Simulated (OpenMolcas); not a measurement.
# CH2Se (methaneselone): a chain of runs

Wanted: a single-point energy (HF/ANO-RCC-VDZ), then the energy (CASSCF(4,4)/ANO-RCC-VDZ), then a single-point energy (CASPT2(4,4)/ANO-RCC-VDZ) of CH2Se (methaneselone). 

The calculation is run with OpenMolcas 26.06.

## (1) Starting point

CH2Se has 4 atoms, charge 0, and is taken as a singlet. SMILES: `C=[Se]`. Geometry: relaxed at PBE0-D4/def2-TZVP.

Bond lengths: C1–Se2 1.741 Å, C1–H3 1.087 Å, C1–H4 1.087 Å. Angles: Se2–C1–H3 121.8°, Se2–C1–H4 121.8°, H3–C1–H4 116.4°.

## (2) The energy at HF/ANO-RCC-VDZ (DKH2) (run 1)

Contents of geom.xyz:

```xyz
4

C     -0.129440    -0.027430    -0.068180
Se     1.384110     0.293380     0.729180
H     -0.586530    -1.013730    -0.053570
H     -0.668140     0.747780    -0.607410
```

Contents of step1.input:

```
&GATEWAY
Coord=geom.xyz
Basis=ANO-RCC-VDZ
Group=NoSym
&SEWARD
&SCF
PrOrbitals=0
```

On the command line:

```
$ export MOLCAS_MEM=1860
$ pymolcas step1.input > step1.log
```

The log of the run:

```text
--- Start Module: gateway ---
[...]
--- Stop Module: gateway /rc=_RC_ALL_IS_WELL_ ---
--- Start Module: seward ---
[...]
      Basis functions           35
--- Stop Module: seward /rc=_RC_ALL_IS_WELL_ ---
[...]
--- Start Module: scf ---
[...]
       Convergence after  10 Iterations
[...]
::    Total SCF energy                              -2466.9586470727
[...]
      Total spin, S                                     0.0000000000
[...]
      Total electronic charge=   42.000000
      Total            charge=   -0.000000
[...]
      Dipole Moment (debye):
      Origin of the operator (angstrom)=    1.1476    0.2432    0.6046
                   X= -1.7117E+00               Y= -3.6283E-01               Z= -9.0177E-01           Total=  1.9684E+00
      Quadrupole Moment (debye*angstrom):
[...]
--- Stop Module: scf /rc=_RC_ALL_IS_WELL_ ---
[...]
```

It took 3 s on 1 thread of Arm Neoverse V2, shared host; peak memory 0.41 GiB.

## (3) A single-point energy at CASSCF(4,4)/ANO-RCC-VDZ (DKH2) (run 2)

geom.xyz is that of step 2.

Contents of step2.inp:

```
>>> EXPORT MOLCAS_PRINT=2

&GATEWAY
  COORD=geom.xyz
  BASIS=ANO-RCC-VDZ
  GROUP=NoSym

&SEWARD

&RASSCF
  FILEORB=$CurrDir/step1.ScfOrb
  SPIN=1
  NACTEL=4 0 0
  INACTIVE=19
  RAS2=4
  ORBLISTING=Nothing
  ORBAPPEAR=Compact
```

On the command line:

```
$ export MOLCAS_MEM=1860
$ pymolcas step2.inp > step2.log
```

The log of the run:

```text
--- Start Module: gateway ---
[...]
--- Stop Module: gateway /rc=_RC_ALL_IS_WELL_ ---
--- Start Module: seward ---
[...]
      Basis functions           35
--- Stop Module: seward /rc=_RC_ALL_IS_WELL_ ---
[...]
--- Start Module: rasscf ---
[...]
      Number of active orbitals                  4
[...]
      Spin quantum number                      0.0
[...]
      Active orbitals                            4
[...]
      Number of CSFs                            20
[...]
      Number of root(s) required                 1
[...]
 ###    WARNING: Large orbital rotation.                                     ###
 ###############################################################################
      Molecular orbital  19 of symmetry 1 MO space 1  weight is    0.486662
[...]
 ###    WARNING: Large orbital rotation.                                     ###
 ###############################################################################
      Molecular orbital  21 of symmetry 1 MO space 2  weight is    0.437396
[...]
      Convergence after 20 iterations
[...]
      printout of CI-coefficients larger than  0.05 for root  1
      energy=   -2467.022598
      conf/sym  1111     Coeff  Weight
             1  2200  -0.96192 0.92529
             8  2002   0.08190 0.00671
            10  udud   0.09866 0.00973
            12  0220   0.22453 0.05041
            15  uudd  -0.07541 0.00569
      Natural orbitals and occupation numbers for root  1
      sym 1:   1.880384   1.967601   0.120046   0.031970
      ************************************************************************************************************************
      *                                                    Final results                                                     *
[...]
::    RASSCF root number  1 Total energy:  -2467.02259834
[...]
      Total electronic charge=   42.000000
      Total            charge=   -0.000000
[...]
      Dipole Moment (debye):
      Origin of the operator (angstrom)=    1.1476    0.2432    0.6046
                   X= -1.3508E+00               Y= -2.8633E-01               Z= -7.1163E-01           Total=  1.5534E+00
      Quadrupole Moment (debye*angstrom):
[...]
--- Stop Module: rasscf /rc=_RC_ALL_IS_WELL_ ---
[...]
```

Wall time 3.6 s (1 thread of Arm Neoverse V2, shared host); peak memory 0.41 GiB.

## (4) The energy at CASPT2(4,4)/ANO-RCC-VDZ (DKH2, ipea shift 0.25 Eh, pt2 variant SS) (run 3)

geom.xyz is that of step 3.

Contents of step3.input:

```
* CH2Se CASPT2
&gateway
coord
geom.xyz
basis
ANO-RCC-VDZ
group
NoSym
&seward
&rasscf
fileorb
$CurrDir/step2.RasOrb
spin
1
nactel
4 0 0
inactive
19
ras2
4
orblisting
Nothing
orbappear
Compact
&caspt2
imaginary
0.2
```

On the command line:

```
$ export MOLCAS_MEM=1860
$ pymolcas step3.input > step3.log
```

The log of the run:

```text
--- Start Module: gateway ---
[...]
--- Stop Module: gateway /rc=_RC_ALL_IS_WELL_ ---
[...]
      Basis functions           35
[...]
--- Start Module: rasscf ---
[...]
      Number of active orbitals                  4
[...]
      Spin quantum number                      0.0
[...]
      Active orbitals                            4
[...]
      Number of CSFs                            20
[...]
      Number of root(s) required                 1
[...]
      Convergence after  4 iterations
[...]
      printout of CI-coefficients larger than  0.05 for root  1
      energy=   -2467.022598
      conf/sym  1111     Coeff  Weight
             1  2200  -0.96192 0.92529
             8  2002   0.08190 0.00671
            10  udud   0.09866 0.00973
            12  0220   0.22453 0.05041
            15  uudd  -0.07541 0.00569
      Natural orbitals and occupation numbers for root  1
      sym 1:   1.880384   1.967601   0.120045   0.031970
      ************************************************************************************************************************
      *                                                    Final results                                                     *
[...]
::    RASSCF root number  1 Total energy:  -2467.02259834
[...]
      Total electronic charge=   42.000000
      Total            charge=   -0.000000
[...]
      Dipole Moment (debye):
      Origin of the operator (angstrom)=    1.1476    0.2432    0.6046
                   X= -1.3508E+00               Y= -2.8633E-01               Z= -7.1163E-01           Total=  1.5534E+00
      Quadrupole Moment (debye*angstrom):
[...]
--- Stop Module: rasscf /rc=_RC_ALL_IS_WELL_ ---
--- Start Module: caspt2 ---
[...]
      E2 (Variational):          -0.0859837535
      Total energy:           -2467.1085820903
[...]
      Reference weight:           0.96391
[...]
::    CASPT2 Root  1     Total energy:  -2467.10858209
[...]
--- Stop Module: caspt2 /rc=_RC_ALL_IS_WELL_ ---
[...]
```

Wall time 3.3 s (1 thread of Arm Neoverse V2, shared host); peak memory 0.41 GiB.

## (5) Results

| quantity | value |
| --- | --- |
| run 1, HF/ANO-RCC-VDZ: total energy | -2466.95865 Eh |
| run 1, HF/ANO-RCC-VDZ: dipole moment | 1.97 D |
| run 1, HF/ANO-RCC-VDZ: HOMO energy | -9.17 eV |
| run 1, HF/ANO-RCC-VDZ: LUMO energy | 0.70 eV |
| run 1, HF/ANO-RCC-VDZ: HOMO–LUMO gap | 9.87 eV |
| run 2, CASSCF(4,4)/ANO-RCC-VDZ: total energy | -2467.02260 Eh |
| run 2, CASSCF(4,4)/ANO-RCC-VDZ: dipole moment (CASSCF density) | 1.55 D |
| run 3, CASPT2(4,4)/ANO-RCC-VDZ: total energy | -2467.10858 Eh |
| run 3, CASPT2(4,4)/ANO-RCC-VDZ: dipole moment (CASSCF density) | 1.55 D |
